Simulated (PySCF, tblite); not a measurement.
# C2H9BrOSi2: geometry, infrared bands and NMR shifts

What infrared bands and NMR shifts should C2H9BrOSi2 (`C[Si@@H](CBr)O[SiH3]`) show?

Programs: tblite 0.8.0 and PySCF 2.14.0, with density-fitted response routines of our own. Each step states its level of theory. These are calculated values for one molecule in the gas phase, unless marked as measured. Atoms count from 0, in the outputs and in this text.

### Step 1. Starting geometry

15 atoms, charge 0, multiplicity 1; geometry from: force field or distance geometry start.

Bonds of the start (Å): C0–Si1 1.87, Si1–C2 1.89, C2–Br3 1.94, Si1–O4 1.72, O4–Si5 1.73, C0–H6 1.10, C0–H7 1.10, C0–H8 1.11, Si1–H9 1.46, C2–H10 1.10, C2–H11 1.10, Si5–H12 1.48, Si5–H13 1.47, Si5–H14 1.47.

### Step 2. Relaxing the molecule with GFN2-xTB

Job settings and geometry (Å):

```
{"job": {"kind": "relax", "xc": "GFN2-xTB", "basis": "xTB"}, "charge": 0, "multiplicity": 1}
C      0.728900     1.749600    -0.117200
Si     0.281900    -0.066700    -0.070000
C      1.770600    -1.127000     0.392600
Br     3.413700    -0.185700    -0.034300
O     -1.057700    -0.342500     0.972000
Si    -2.445900    -0.547300    -0.047000
H      1.483400     2.010800     0.646500
H      1.132900     2.010100    -1.106400
H     -0.210900     2.286500     0.130300
H     -0.107700    -0.438100    -1.427100
H      1.731600    -2.004600    -0.276000
H      1.740300    -1.464600     1.438100
H     -3.668400    -0.122300     0.677200
H     -2.537900    -1.968400    -0.423800
H     -2.259400     0.218400    -1.293800
```

Started as:

```
$ OMP_NUM_THREADS=1 python probes_run.py task.json out
```

This one command runs all jobs of the session in turn.

The log of the run:

```text
step      E/eV     max force
  0    -559.06376    2.888
  1    -559.24935    1.976
  2    -559.39273    1.146
  3    -559.44039    0.846
  4    -559.52470    0.561
  5    -559.55395    0.644
  6    -559.63361    0.557
  7    -559.65821    0.415
  8    -559.68268    0.397
  9    -559.70488    0.464
 10    -559.73754    0.525
 11    -559.77565    0.488
 12    -559.81680    0.461
 13    -559.85092    0.444
 14    -559.88082    0.430
 15    -559.91476    0.366
 16    -559.93901    0.457
 17    -559.95451    0.400
 18    -559.96758    0.289
 19    -559.97631    0.318
 20    -559.98582    0.275
 21    -559.99593    0.279
 22    -560.00467    0.219
 23    -560.00996    0.169
 24    -560.01420    0.135
 25    -560.01757    0.132
 26    -560.02222    0.174
 27    -560.02792    0.177
 28    -560.03308    0.145
 29    -560.03664    0.121
 30    -560.03911    0.142
 31    -560.04064    0.136
 32    -560.04201    0.090
 33    -560.04307    0.060
 34    -560.04371    0.087
 35    -560.04433    0.092
 36    -560.04510    0.064
 37    -560.04581    0.049
 38    -560.04630    0.039
 39    -560.04659    0.038
 40    -560.04678    0.034
 41    -560.04694    0.040
 42    -560.04711    0.035
 43    -560.04725    0.026
 44    -560.04735    0.024
 45    -560.04745    0.022
 46    -560.04754    0.025
 47    -560.04765    0.027
 48    -560.04779    0.029
 49    -560.04795    0.033
 50    -560.04812    0.030
 51    -560.04829    0.027
 52    -560.04849    0.038
 53    -560.04875    0.042
 54    -560.04904    0.037
 55    -560.04930    0.035
 56    -560.04951    0.041
 57    -560.04975    0.039
 58    -560.05011    0.046
 59    -560.05058    0.047
 60    -560.05092    0.037
 61    -560.05110    0.037
 62    -560.05123    0.039
 63    -560.05135    0.034
 64    -560.05152    0.037
 65    -560.05175    0.033
 66    -560.05197    0.032
 67    -560.05214    0.029
 68    -560.05241    0.038
 69    -560.05272    0.034
 70    -560.05300    0.034
 71    -560.05323    0.036
 72    -560.05349    0.079
 73    -560.05364    0.086
 74    -560.05439    0.063
 75    -560.05538    0.048
 76    -560.05700    0.060
 77    -560.05751    0.071
 78    -560.05815    0.074
 79    -560.05952    0.078
 80    -560.06045    0.091
 81    -560.06165    0.083
 82    -560.06158    0.172
 83    -560.06294    0.046
 84    -560.06336    0.043
 85    -560.06444    0.081
 86    -560.06515    0.089
 87    -560.06660    0.125
 88    -560.06801    0.099
 89    -560.06887    0.098
 90    -560.06924    0.073
 91    -560.06966    0.058
 92    -560.07005    0.066
 93    -560.07068    0.072
 94    -560.07144    0.085
 95    -560.07226    0.084
 96    -560.07281    0.057
 97    -560.07304    0.054
 98    -560.07308    0.067
 99    -560.07324    0.029
100    -560.07334    0.026
101    -560.07343    0.020
102    -560.07346    0.019
103    -560.07350    0.021
104    -560.07357    0.023
105    -560.07369    0.028
106    -560.07385    0.024
107    -560.07396    0.022
108    -560.07402    0.021
109    -560.07407    0.019
110    -560.07415    0.025
111    -560.07430    0.031
112    -560.07457    0.035
113    -560.07486    0.041
114    -560.07512    0.025
115    -560.07523    0.060
116    -560.07546    0.024
117    -560.07560    0.024
118    -560.07582    0.018
119    -560.07586    0.019
120    -560.07590    0.018
121    -560.07596    0.023
122    -560.07602    0.022
123    -560.07609    0.020
124    -560.07614    0.020
125    -560.07619    0.023
126    -560.07624    0.017
127    -560.07630    0.016
128    -560.07635    0.014
129    -560.07639    0.018
130    -560.07642    0.014
131    -560.07645    0.012
132    -560.07647    0.013
133    -560.07649    0.011
134    -560.07650    0.012
135    -560.07652    0.011
136    -560.07654    0.010
137    -560.07656    0.010
```

Along the way: (not every step is listed)

```csv
step,energy from step 0 (eV),largest force (eV/Å)
0,0.0000,2.8880
1,-0.1856,1.9759
2,-0.3290,1.1460
3,-0.3766,0.8458
4,-0.4609,0.5612
5,-0.4902,0.6443
6,-0.5698,0.5565
7,-0.5945,0.4152
8,-0.6189,0.3974
20,-0.9221,0.2755
32,-0.9783,0.0905
44,-0.9836,0.0243
56,-0.9858,0.0410
68,-0.9887,0.0381
80,-0.9967,0.0907
92,-1.0063,0.0655
104,-1.0098,0.0232
116,-1.0117,0.0244
128,-1.0126,0.0137
132,-1.0127,0.0127
133,-1.0127,0.0114
134,-1.0127,0.0122
135,-1.0128,0.0108
136,-1.0128,0.0100
137,-1.0128,0.0100
```

Close pairs (by a distance rule), those that changed most:

```csv
bond,before (Å),after (Å),change (Å)
O4–Si5,1.734,1.626,-0.109
Si1–O4,1.719,1.621,-0.099
C0–H8,1.110,1.086,-0.024
C0–Si1,1.871,1.894,+0.023
Si5–H12,1.483,1.461,-0.023
Si1–C2,1.885,1.908,+0.022
C2–H10,1.104,1.087,-0.017
C0–H6,1.105,1.088,-0.017
```

The end geometry stands in the next job.

### Step 3. Harmonic vibrations with GFN2-xTB

Job settings and geometry (Å):

```
{"job": {"kind": "ir", "xc": "GFN2-xTB", "basis": "xTB"}, "charge": 0, "multiplicity": 1}
C      0.641987     1.771699    -0.067187
Si     0.481752    -0.050481    -0.558034
C      1.750652    -1.096555     0.409046
Br     3.540583    -0.568710    -0.148333
O     -0.957251    -0.661724    -0.131427
Si    -2.576115    -0.616620     0.009430
H      0.424673     1.919535     0.988410
H      1.641948     2.150897    -0.255786
H     -0.053626     2.386209    -0.630739
H      0.658185    -0.282964    -1.992261
H      1.670751    -2.160659     0.203420
H      1.713291    -0.946370     1.485333
H     -2.853502    -0.121958     1.355362
H     -2.989673    -2.000991    -0.191842
H     -3.098070     0.286682    -1.014269
```

The log of the run:

```text
mode    cm-1     km/mol
  1      22.6      0.01
  2      36.1      1.00
  3      50.9      0.37
  4      64.3      5.86
  5      99.6      0.55
  6     114.9      3.75
  7     156.3      2.31
  8     205.1     11.08
  9     229.1     12.88
 10     557.9      8.25
 11     579.5     40.07
 12     605.9     55.89
 13     608.1     12.75
 14     622.1    106.09
 15     668.1     88.04
 16     713.0    108.78
 17     733.1     37.92
 18     762.7    173.66
 19     775.1    107.46
 20     790.3    249.96
 21     809.1    492.44
 22     826.2    258.29
 23     839.5     49.04
 24    1074.2     10.97
 25    1081.6    718.09
 26    1171.7      2.02
 27    1374.7     32.83
 28    1430.2     17.51
 29    1470.3      0.38
 30    1477.8      3.17
 31    2258.2     94.78
 32    2265.0    480.17
 33    2276.3    301.85
 34    2294.6    151.78
 35    3005.6      8.46
 36    3013.4      9.59
 37    3021.4     15.56
 38    3044.5     27.76
 39    3048.3     14.72
```

The strongest bands and the atoms that carry them (share of the mass-weighted mode):

```csv
cm⁻¹,km/mol,atoms
763,173.7,"H13 58 %, H12 26 %, H14 10 %"
790,250.0,"Si1 27 %, C0 22 %"
809,492.4,"H6 19 %, H12 19 %, H14 17 %, H13 16 %"
826,258.3,"H6 20 %, H8 20 %, C0 13 %, Si1 12 %"
1082,718.1,"O4 77 %, Si1 12 %"
2265,480.2,"H9 62 %, H14 27 %"
2276,301.9,"H12 69 %, H14 14 %, H13 13 %"
2295,151.8,H13 83 %
```

### Step 4. Shielding tensors: PBE0/pcSseg-1

The job, as its differences from that of step 3:

```diff
@@ -1,2 +1,2 @@
-{"job": {"kind": "ir", "xc": "GFN2-xTB", "basis": "xTB"}, "charge": 0, "multiplicity": 1}
+{"job": {"kind": "nmr", "xc": "PBE0", "basis": "pcSseg-1"}, "charge": 0, "multiplicity": 1}
 C      0.641987     1.771699    -0.067187
```

Method: GIAO PBE0/pcSseg-1 NMR shielding, non-relativistic, gas phase.

The log of the run:

```text
coarse grid: 57944 points
cycle   1  E = -3308.9199666286  dE = -8.206e-01  |g| = 1.044e+00  |ddm| = 3.520e+00
cycle   2  E = -3308.7368650459  dE =  1.831e-01  |g| = 1.309e+00  |ddm| = 1.618e+00
cycle   3  E = -3309.0307635999  dE = -2.939e-01  |g| = 2.787e-01  |ddm| = 1.298e+00
cycle   4  E = -3309.0437270152  dE = -1.296e-02  |g| = 5.890e-02  |ddm| = 2.217e-01
cycle   5  E = -3309.0443673408  dE = -6.403e-04  |g| = 1.702e-02  |ddm| = 5.466e-02
cycle   6  E = -3309.0444398081  dE = -7.247e-05  |g| = 2.373e-03  |ddm| = 1.586e-02
cycle   7  E = -3309.0444408553  dE = -1.047e-06  |g| = 5.197e-04  |ddm| = 2.704e-03
final grid: 118904 points
cycle   8  E = -3309.0444195482  dE = -1.359e-08  |g| = 5.716e-04  |ddm| = 1.505e-03
cycle   9  E = -3309.0444194897  dE =  5.847e-08  |g| = 7.315e-04  |ddm| = 1.240e-03
cycle  10  E = -3309.0444196276  dE = -1.379e-07  |g| = 1.105e-04  |ddm| = 6.980e-04
cycle  11  E = -3309.0444196299  dE = -2.280e-09  |g| = 6.479e-06  |ddm| = 9.526e-05
cycle  12  E = -3309.0444196299  dE = -2.274e-12  |g| = 3.263e-06  |ddm| = 9.145e-06
converged SCF energy = -3309.0444196299

GIAO shielding tensors (ppm)
atom      isotropic    diamagn.    paramagn.     s11        s22        s33       span
  0 C      189.896     255.827     -65.931    183.944    188.845    196.900     12.957
  1 Si     362.141     879.746    -517.605    323.405    375.358    387.660     64.255
  2 C      162.447     253.514     -91.067    142.912    152.271    192.158     49.246
  3 Br    2562.753    3121.766    -559.013   2234.875   2393.027   3060.358    825.483
  4 O      309.279     400.320     -91.041    251.108    328.535    348.194     97.086
  5 Si     390.873     879.917    -489.045    352.840    360.982    458.796    105.956
  6 H       31.596      32.372      -0.776     28.074     28.700     38.015      9.941
  7 H       31.104      29.823       1.281     25.089     30.906     37.317     12.228
  8 H       31.464      31.319       0.145     27.194     28.435     38.762     11.568
  9 H       26.762      29.337      -2.575     22.912     26.213     31.162      8.250
 10 H       28.935      30.221      -1.286     21.557     28.170     37.078     15.520
 11 H       29.108      31.262      -2.154     22.802     27.830     36.693     13.891
 12 H       26.622      29.765      -3.142     22.861     25.215     31.791      8.929
 13 H       26.626      28.827      -2.201     22.782     24.989     32.106      9.324
 14 H       26.600      29.354      -2.754     22.989     25.197     31.614      8.625
```

Run time: 68 s. Hardware: 1 thread of Arm Neoverse N1, shared host; peak memory 0.87 GiB.

The references, computed at this level on geometries of the same kind, shield at (ppm): 1H TMS 31.72, 13C TMS 186.9, 29Si TMS 349.2, 17O H2O 336.1, 79Br HBr 2622. Their shielding less the atom's gives the shift. The references are single molecules in the gas phase, so shifts against H2O, NH3, PH3, H3PO4 or CFCl3 are not on the usual liquid scales and can be off by tens of ppm. Atoms listed in one row are averaged.

```csv
atoms,environment,σ (ppm),δ (ppm),δ scaled to CDCl3
C2,sp3 CH2 bonded to Br and Si,162.4,24.5,7.1
C0,methyl carbon bonded to Si,189.9,-3.0,-4.8
"H12, H13, H14",hydrogen on a silicon bonded to O,26.62,5.10,–
H9,"hydrogen on a silicon bonded to 2 C, O",26.76,4.95,–
H10,hydrogen on an sp3 CH2 bonded to Br and Si,28.94,2.78,2.73
H11,hydrogen on an sp3 CH2 bonded to Br and Si,29.11,2.61,2.56
"H6, H7, H8",hydrogen on a methyl carbon bonded to Si,31.39,0.33,0.42
Si1,"silicon bonded to 2 C, O, H",362.1,-13.0,–
Si5,"silicon bonded to O, 3 H",390.9,-41.7,–
Br3,bromine bonded to C,2563,59,–
O4,oxygen bonded to 2 Si,309.3,26.8,–
```

The scaled column applies a straight-line fit of computed shieldings to shifts measured in CDCl3, with any fitted terms for Cl, Br or S neighbours (root-mean-square error 0.16 ppm for H, 1.9 ppm for C).

Charges from the same density, by scheme (e):

```csv
atoms,Mulliken,IAO,Hirshfeld,ESP fit
C0,-0.65,-0.75,-0.22,-0.72
Si1,1.04,1.17,0.42,0.94
C2,-0.50,-0.60,-0.15,-0.83
Br3,-0.20,-0.06,-0.05,-0.07
O4,-0.74,-0.89,-0.30,-0.49
Si5,0.74,0.89,0.40,0.59
```

Mayer bond orders: C0–Si1 0.95, Si1–C2 0.82, C2–Br3 0.97, Si1–O4 0.93, O4–Si5 0.92.

The fields below are evaluated on a grid from the run's orbitals.

Frontier orbitals at PBE0/pcSseg-1, with the share of their density that lies nearest to each atom:

```csv
orbital,energy (eV),lies on
HOMO,-7.58,Br3 69 %; C2 11 %
LUMO,-0.18,Br3 24 %; C2 14 %; O4 10 %
```

ELF in a plane through or near 8 of the atoms.

Ten even steps from ' ' (0.00) to '@' (1.00):
```
                                                        
                                                        
                                                        
                      ..++%%##--                        
              --%%%%++==@@@@@@%%::                      
              %%@@@@@@**@@@@@@%%..                      
              **@@@@@@----%%##--      --****--          
                ##@@%%====##==        **@@@@##::        
      ..==**++..  ..++%%@@##--......::##@@@@%%--        
    ..--##%%%%**..  ::::::..::####**::....**++..        
    ..==####++##--::**------==##++%%..####..::          
    ::****--**::##**%%@@**..**##++%%--....####--        
    --**%%----==##==--##**..::##%%++::##@@@@@@@@::      
    --**%%%%##++==##%%%%==    ==++..  %%@@@@@@@@--      
    ..==**##**....@@@@@@@@..          %%@@@@@@%%..      
      ..--==--    @@@@@@@@::          ++@@@@##::        
                  --%%##--                              
                                                        
                                                        
                                                        
```
The map spans 12.1 Å across and 10.1 Å up, centred on the molecule. Atoms in the plane (x, y in Å): C0 (-0.8, 1.7), Br3 (-3.4, -0.9), O4 (1.0, -0.5), Si5 (2.6, -0.3), H7 (-1.9, 2.0), H8 (-0.2, 2.4), H10 (-1.4, -2.3), H13 (3.2, -1.6).

On the surface of density 0.002 e/bohr³ the electrostatic potential runs from -0.71 V near Br3 to 1.32 V near H12.

### Step 5. Results

```
                                                              quantity                             value
                             strongest single infrared mode (GFN2-xTB)             1082 cm⁻¹, 718 km/mol
                                          zero-point energy (GFN2-xTB)                     63.2 kcal/mol
                                13C shifts against TMS (PBE0/pcSseg-1)                    24.5, -3.0 ppm
1H shifts against TMS (PBE0/pcSseg-1, means over atoms taken as alike)  5.10, 4.95, 2.78, 2.61, 0.33 ppm
                               29Si shifts against TMS (PBE0/pcSseg-1)                  -13.0, -41.7 ppm
                               79Br shifts against HBr (PBE0/pcSseg-1)                            59 ppm
                                17O shifts against H2O (PBE0/pcSseg-1)                          26.8 ppm
                                 surface potential, least and greatest                -0.71 V and 1.32 V
```

Over 137 steps the energy fell by 1.013 eV; of the close pairs, O4–Si5 changed most, 1.734 to 1.626 Å. No mode is imaginary among the 39: a minimum at this level. The strongest single mode, at 1082 cm⁻¹, moves mainly O4. Unscaled tight-binding wavenumbers are off by several per cent, some by more. Its intensities can rank the bands wrongly. C2 stands next to heavy halogen, whose spin-orbit shielding this run leaves out, so the computed shift lies too far downfield, most of all for carbon beside Br or I. At PBE0/pcSseg-1: The widest tensor belongs to Br3: span 825 ppm, with a paramagnetic part of -559 ppm. Spin-orbit coupling is left out, which matters for shieldings and couplings at and beside the heavy atoms.
